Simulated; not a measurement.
**ZnSe, 2 atoms: a single-point run on CPU cores**

Wanted: the ground state of ZnSe in a cell of 2 atoms at the typed geometry; the run's time is noted too.

Computed with a development build (DFT, PBE0, all-electron, task scf, unless a step's input says otherwise).

### Step 1. The starting structure

The structure is cubic, space group F-43m (No. 216). Conventional cell: a = 5.574 Å, b = 5.574 Å, c = 5.574 Å, α = 90.00°, β = 90.00°, γ = 90.00°. Around Zn (site symmetry -43m) lie 4 Se at 2.41 Å. Se (site symmetry -43m) is surrounded by 4 Zn at 2.41 Å.

As a file:

```xyz
2
Lattice="0.0000 2.7869 2.7869 2.7869 0.0000 2.7869 2.7869 2.7869 0.0000" Properties=species:S:1:pos:R:3 pbc="T T T"
Zn    0.0000    0.0000    0.0000
Se    1.3935    1.3935    1.3935
```

### Step 2. Running it

input.yaml

```yaml
crystal:
  lattice:
    - [0, 2.786939868014, 2.786939868014]
    - [2.786939868014, 0, 2.786939868014]
    - [2.786939868014, 2.786939868014, 0]
  atoms:
    - { symbol: Zn, position: [0, 0, 0] }
    - { symbol: Se, position: [0.25, 0.25, 0.25] }
kpoints:
  mp_grid: { grid: [2, 2, 2], shift: [0, 0, 0] }
hamiltonian:
  xc: pbe0
  dispersion: none
  pseudopotentials: { kind: all_electron }
magnetization:
  spin_polarized: false
scf:
  max_iter: 300
  occupations: { method: fixed }
  convergence: { dr2_threshold: "1e-11 eV" }
  exx: { energy_threshold: "1e-9 eV", max_outer_iter: 80 }
output:
  forces: true
  stress: true
  eigenvalues: true
```

The run is started by

```
$ dft run input.yaml --threads 11 --backend cpu --events-out ev
```

The run wrote its events to ev, one JSON record a line, each with the seconds since the start. This is an excerpt: events on set-up of hardware, phases and memory, routine notices, empty fields, the tables of k points, levels and occupations and some bookkeeping fields are left out, and numbers are rounded. The stream was stored slimmed: long arrays are kept only as their count, sum of squares and largest size, and of events that repeat many times not all were kept.

ev:

```text
{"event":"step_started","wall_s":0.063,"data":{"kind":"scf"}}
{"event":"scf_started","wall_s":0.377,"data":{"index":0,"role":"warmup_semilocal_functional"}}
{"event":"scf_iter","wall_s":0.950,"data":{"iter":1,"output_side_evaluated":false,"harris_foulkes_ev":-115002.511659,"e_count_term_ev":0.0,"delta":0.201579,"dr2_ev":12.041393,"dr2_onsite_ev":0.07825,"dr2_onsite_gated":true,"dr2_pauli_tau_gated":false,"ethr_ev":0.01863,"mixer_reset":false}}
{"event":"scf_done","wall_s":3.133,"data":{"n_iterations":13,"n_hpsi":4564,"n_hpsi_bands":0,"free_energy_ev":-114997.964157,"lagrangian_ev":-114997.964157,"components":{"e_band":-65854.986147,"e_kinetic":10243.983616,"e_local":-48609.442182,"e_nonlocal":-94155.50235,"e_hartree":17752.247814,"e_xc":-1057.5441,"e_vxc":-1381.316358,"e_exx":0.0,"e_hubbard":0.0,"e_vhub":0.0,"e_paw":15117.712364,"e_vpaw":32542.795827,"e_augmentation_tail":1.229e-05,"e_vtau":0.0,"e_constraint_dc":0.0,"e_ewald":-14289.419331,"e_disp":0.0,"e_smearing":0.0,"e_veff_alias":1.455e-10,"e_penalty":0.0},"n_electrons":64.0,"fermi_energy_ev":11.166789,"magnetization_mub":0.0,"absolute_magnetization_mub":0.0,"missing_band_search":"not_applicable","greatest_one_centre_occupation":{"electrons":1.0,"limit":2.0,"site":1,"element":"Se","l":0},"post_processed":false,"stopped_at_budget":false,"ns_held":false,"mixing_algorithm":"MSR1","dielectric_reading":{"why":"role_reports_no_result"}}}
{"event":"scf_started","wall_s":3.137,"data":{"index":1,"role":"production"}}
{"event":"scf_done","wall_s":16.363,"data":{"n_iterations":9,"n_hpsi":3794,"n_hpsi_bands":0,"free_energy_ev":-114999.668002,"lagrangian_ev":-114999.668002,"components":{"e_band":-66575.13282,"e_kinetic":10246.930383,"e_local":-48641.934568,"e_nonlocal":-94152.804118,"e_hartree":17776.823729,"e_xc":-806.497429,"e_vxc":-1052.67156,"e_exx":-1067.609314,"e_hubbard":0.0,"e_vhub":0.0,"e_paw":15935.597508,"e_vpaw":33607.672777,"e_augmentation_tail":1.231e-05,"e_vtau":0.0,"e_constraint_dc":0.0,"e_ewald":-14289.419331,"e_disp":0.0,"e_smearing":0.0,"e_veff_alias":-0.754874,"e_penalty":0.0},"n_electrons":64.0,"fermi_energy_ev":9.981993,"magnetization_mub":0.0,"absolute_magnetization_mub":0.0,"missing_band_search":"not_applicable","greatest_one_centre_occupation":{"electrons":1.000021,"limit":2.0,"site":1,"element":"Se","l":0},"post_processed":false,"stopped_at_budget":false,"ns_held":false,"mixing_algorithm":"MSR1","scf_correction_max_component_ev_ang":0.0,"dielectric_reading":{"why":"fock_operator"}}}
{"event":"hybrid_cycle","wall_s":26.074,"data":{"n":1,"exchange_loop_cycle":1,"n_ace_builds":2,"fock_grid_precision":"f64","dexx_ev":0.01254,"tail_in_hand":false,"trace_gap_ev":-1.364e-12,"free_energy_ev":-114999.680547,"orbital_symmetrization_band_energy_change_ev":2.402e-06}}
{"event":"scf_started","wall_s":26.074,"data":{"index":2,"role":"production"}}
{"event":"scf_done","wall_s":28.109,"data":{"n_iterations":8,"n_hpsi":3287,"n_hpsi_bands":0,"free_energy_ev":-114999.682073,"lagrangian_ev":-114999.682073,"components":{"e_band":-66573.82588,"e_kinetic":10246.84837,"e_local":-48644.438762,"e_nonlocal":-94152.176068,"e_hartree":17778.693811,"e_xc":-806.537717,"e_vxc":-1052.721335,"e_exx":-1068.376737,"e_hubbard":0.0,"e_vhub":0.0,"e_paw":15935.782139,"e_vpaw":33608.08571,"e_augmentation_tail":1.231e-05,"e_vtau":0.0,"e_constraint_dc":0.0,"e_ewald":-14289.419331,"e_disp":0.0,"e_smearing":0.0,"e_veff_alias":-0.05779,"e_penalty":0.0},"n_electrons":64.0,"fermi_energy_ev":9.974955,"magnetization_mub":0.0,"absolute_magnetization_mub":0.0,"missing_band_search":"not_applicable","greatest_one_centre_occupation":{"electrons":1.000022,"limit":2.0,"site":1,"element":"Se","l":0},"post_processed":false,"stopped_at_budget":false,"ns_held":false,"mixing_algorithm":"MSR1","scf_correction_max_component_ev_ang":0.0,"dielectric_reading":{"why":"fock_operator"}}}
{"event":"hybrid_cycle","wall_s":38.678,"data":{"n":2,"exchange_loop_cycle":2,"frozen_exchange_descent_ev":0.001526,"d_filled_level_ev":0.05475,"d_filling":0.0,"filled_level_tail_rate":0.132816,"filled_level_tail_ev":0.008385,"d_force_ev_ang":0.0,"d_force_rate_limited_ev_ang":0.0,"n_ace_builds":3,"fock_grid_precision":"f64","dexx_ev":0.0002213,"tail_ev":3.389e-05,"tail_in_hand":true,"trace_gap_ev":4.547e-13,"free_energy_ev":-114999.682294,"orbital_symmetrization_band_energy_change_ev":2.774e-08}}
{"event":"scf_started","wall_s":38.679,"data":{"index":3,"role":"production"}}
{"event":"scf_done","wall_s":40.608,"data":{"n_iterations":7,"n_hpsi":2940,"n_hpsi_bands":0,"free_energy_ev":-114999.68233,"lagrangian_ev":-114999.68233,"components":{"e_band":-66573.668426,"e_kinetic":10246.817724,"e_local":-48644.704589,"e_nonlocal":-94152.080724,"e_hartree":17778.887149,"e_xc":-806.542636,"e_vxc":-1052.727435,"e_exx":-1068.434746,"e_hubbard":0.0,"e_vhub":0.0,"e_paw":15935.801331,"e_vpaw":33608.128253,"e_augmentation_tail":1.231e-05,"e_vtau":0.0,"e_constraint_dc":0.0,"e_ewald":-14289.419331,"e_disp":0.0,"e_smearing":0.0,"e_veff_alias":-0.006518,"e_penalty":0.0},"n_electrons":64.0,"fermi_energy_ev":9.973737,"magnetization_mub":0.0,"absolute_magnetization_mub":0.0,"missing_band_search":"not_applicable","greatest_one_centre_occupation":{"electrons":1.000022,"limit":2.0,"site":1,"element":"Se","l":0},"post_processed":false,"stopped_at_budget":false,"ns_held":false,"mixing_algorithm":"MSR1","scf_correction_max_component_ev_ang":0.0,"dielectric_reading":{"why":"fock_operator"}}}
{"event":"hybrid_cycle","wall_s":50.311,"data":{"n":3,"exchange_loop_cycle":3,"frozen_exchange_descent_ev":3.562e-05,"d_filled_level_ev":0.005996,"d_filling":0.0,"filled_level_tail_rate":0.236597,"filled_level_tail_ev":0.001858,"d_force_ev_ang":0.0,"d_force_rate_limited_ev_ang":0.0,"n_ace_builds":4,"fock_grid_precision":"f64","dexx_ev":6.202e-06,"tail_ev":1.247e-06,"tail_in_hand":true,"trace_gap_ev":-1.819e-12,"free_energy_ev":-114999.682336,"orbital_symmetrization_band_energy_change_ev":3.018e-10}}
{"event":"scf_started","wall_s":50.311,"data":{"index":4,"role":"production"}}
{"event":"scf_done","wall_s":51.861,"data":{"n_iterations":6,"n_hpsi":2581,"n_hpsi_bands":0,"free_energy_ev":-114999.682337,"lagrangian_ev":-114999.682337,"components":{"e_band":-66573.646916,"e_kinetic":10246.812979,"e_local":-48644.741196,"e_nonlocal":-94152.065273,"e_hartree":17778.912778,"e_xc":-806.543334,"e_vxc":-1052.728301,"e_exx":-1068.441271,"e_hubbard":0.0,"e_vhub":0.0,"e_paw":15935.803221,"e_vpaw":33608.132717,"e_augmentation_tail":1.231e-05,"e_vtau":0.0,"e_constraint_dc":0.0,"e_ewald":-14289.419331,"e_disp":0.0,"e_smearing":0.0,"e_veff_alias":-0.0009213,"e_penalty":0.0},"n_electrons":64.0,"fermi_energy_ev":9.973548,"magnetization_mub":0.0,"absolute_magnetization_mub":0.0,"missing_band_search":"not_applicable","greatest_one_centre_occupation":{"electrons":1.000022,"limit":2.0,"site":1,"element":"Se","l":0},"post_processed":false,"stopped_at_budget":false,"ns_held":false,"mixing_algorithm":"MSR1","scf_correction_max_component_ev_ang":0.0,"dielectric_reading":{"why":"fock_operator"}}}
{"event":"hybrid_cycle","wall_s":62.034,"data":{"n":4,"exchange_loop_cycle":4,"frozen_exchange_descent_ev":1.147e-06,"d_filled_level_ev":0.0006776,"d_filling":0.0,"filled_level_tail_rate":0.233916,"filled_level_tail_ev":0.0002069,"d_force_ev_ang":0.0,"d_force_rate_limited_ev_ang":0.0,"force_tail_rate":1.0,"n_ace_builds":5,"fock_grid_precision":"f64","dexx_ev":2.229e-07,"tail_ev":5.214e-08,"tail_in_hand":true,"trace_gap_ev":-3.183e-12,"free_energy_ev":-114999.682337,"orbital_symmetrization_band_energy_change_ev":6.047e-12}}
{"event":"scf_started","wall_s":62.034,"data":{"index":5,"role":"production"}}
{"event":"scf_done","wall_s":63.452,"data":{"n_iterations":5,"n_hpsi":2163,"n_hpsi_bands":0,"free_energy_ev":-114999.682337,"lagrangian_ev":-114999.682337,"components":{"e_band":-66573.643589,"e_kinetic":10246.812327,"e_local":-48644.747134,"e_nonlocal":-94152.062564,"e_hartree":17778.916749,"e_xc":-806.543444,"e_vxc":-1052.728437,"e_exx":-1068.442193,"e_hubbard":0.0,"e_vhub":0.0,"e_paw":15935.80339,"e_vpaw":33608.133179,"e_augmentation_tail":1.231e-05,"e_vtau":0.0,"e_constraint_dc":0.0,"e_ewald":-14289.419331,"e_disp":0.0,"e_smearing":0.0,"e_veff_alias":-0.00015,"e_penalty":0.0},"n_electrons":64.0,"fermi_energy_ev":9.973521,"magnetization_mub":0.0,"absolute_magnetization_mub":0.0,"missing_band_search":"not_applicable","greatest_one_centre_occupation":{"electrons":1.000022,"limit":2.0,"site":1,"element":"Se","l":0},"post_processed":false,"stopped_at_budget":false,"ns_held":false,"mixing_algorithm":"MSR1","scf_correction_max_component_ev_ang":0.0,"dielectric_reading":{"why":"fock_operator"}}}
{"event":"hybrid_cycle","wall_s":74.263,"data":{"n":5,"exchange_loop_cycle":5,"frozen_exchange_descent_ev":4.521e-08,"d_filled_level_ev":0.0001373,"d_filling":0.0,"filled_level_tail_rate":0.238629,"filled_level_tail_ev":4.304e-05,"d_force_ev_ang":0.0,"d_force_rate_limited_ev_ang":0.0,"force_tail_rate":1.0,"n_ace_builds":6,"fock_grid_precision":"f64","dexx_ev":9.452e-09,"tail_ev":2.451e-09,"tail_in_hand":true,"trace_gap_ev":-3.183e-12,"free_energy_ev":-114999.682337,"orbital_symmetrization_band_energy_change_ev":5.852e-13}}
{"event":"scf_started","wall_s":74.263,"data":{"index":6,"role":"production"}}
{"event":"scf_iter","wall_s":75.722,"data":{"iter":4,"free_energy_ev":-114999.682337,"output_side_evaluated":true,"harris_foulkes_ev":-114999.682337,"e_count_term_ev":0.0,"abs_delta_harris_foulkes_plus_count_term_ev":4.366e-11,"delta":6.914e-08,"dr2_ev":8.855e-13,"dr2_onsite_ev":0.0,"dr2_onsite_gated":true,"dr2_pauli_tau_gated":false,"band_drift_ev":1.418e-05,"ethr_ev":1e-12,"mixer_reset":false}}
{"event":"scf_done","wall_s":75.723,"data":{"n_iterations":4,"n_hpsi":1877,"n_hpsi_bands":0,"free_energy_ev":-114999.682337,"lagrangian_ev":-114999.682337,"components":{"e_band":-66573.643065,"e_kinetic":10246.812238,"e_local":-48644.748116,"e_nonlocal":-94152.06208,"e_hartree":17778.917373,"e_xc":-806.543462,"e_vxc":-1052.72846,"e_exx":-1068.442342,"e_hubbard":0.0,"e_vhub":0.0,"e_paw":15935.803398,"e_vpaw":33608.133189,"e_augmentation_tail":1.231e-05,"e_vtau":0.0,"e_constraint_dc":0.0,"e_ewald":-14289.419331,"e_disp":0.0,"e_smearing":0.0,"e_veff_alias":-2.684e-05,"e_penalty":0.0},"n_electrons":64.0,"fermi_energy_ev":9.973517,"magnetization_mub":0.0,"absolute_magnetization_mub":0.0,"missing_band_search":"not_applicable","greatest_one_centre_occupation":{"electrons":1.000022,"limit":2.0,"site":1,"element":"Se","l":0},"post_processed":false,"stopped_at_budget":false,"ns_held":false,"mixing_algorithm":"MSR1","scf_correction_max_component_ev_ang":0.0,"stress_scf_correction":{"withheld":"hybrid_functional"},"stress_pulay_correction":{"not_covered":{"density":false,"exchange":true}},"dielectric_reading":{"why":"fock_operator"}}}
{"event":"hybrid_cycle","wall_s":85.376,"data":{"n":6,"exchange_loop_cycle":6,"frozen_exchange_descent_ev":2.125e-09,"d_filled_level_ev":2.359e-05,"d_filling":0.0,"filled_level_tail_rate":0.242529,"filled_level_tail_ev":7.552e-06,"d_force_ev_ang":0.0,"d_force_rate_limited_ev_ang":0.0,"force_tail_rate":1.75,"n_ace_builds":7,"fock_grid_precision":"f64","dexx_ev":4.497e-10,"tail_ev":1.255e-10,"tail_in_hand":true,"trace_gap_ev":-9.095e-13,"free_energy_ev":-114999.682337,"orbital_symmetrization_band_energy_change_ev":0.0}}
{"event":"finished","wall_s":103.541,"data":{"n_iterations":52,"converged":true,"free_energy_ev":-114999.682337,"stress_gpa":[[11.42282,0.0,0.0],[0.0,11.42282,0.0],[0.0,0.0,11.42282]],"memory":{"peak_rss_gib":3.420654},"forces_ev_ang":[[0.0,0.0,0.0],[0.0,0.0,0.0]]}}
{"event":"step_finished","wall_s":103.556,"data":{"kind":"scf"}}
```

Wall time 1.7 min (11 threads of Arm Neoverse V2 (Grace), shared host); peak memory 3.4 GiB. 

### Step 3. What the events give

The clock, by part of the run:

```csv
stage,seconds,share (%)
start-up,0.38,0
first SCF,2.8,3
all after it,100,97
```

### Step 4. Outcome

| quantity | value |
| --- | --- |
| free energy | -114999.6823 eV (-57499.8412 eV/atom) |
| electrons solved for | 64 |
| SCF passes in all | 52 |
| largest force | 0.000 eV/Å |
| pressure | 11.42 GPa |
| cycles of the exchange loop | 6 |
| wall time | 1.7 min (11 threads of Arm Neoverse V2 (Grace), shared host) |

**Reading.** Of the time up to the last event, 97 % went to the work after the first SCF. The k sampling stands for a supercell only 6 Å thick at its thinnest, so the values belong to these settings.
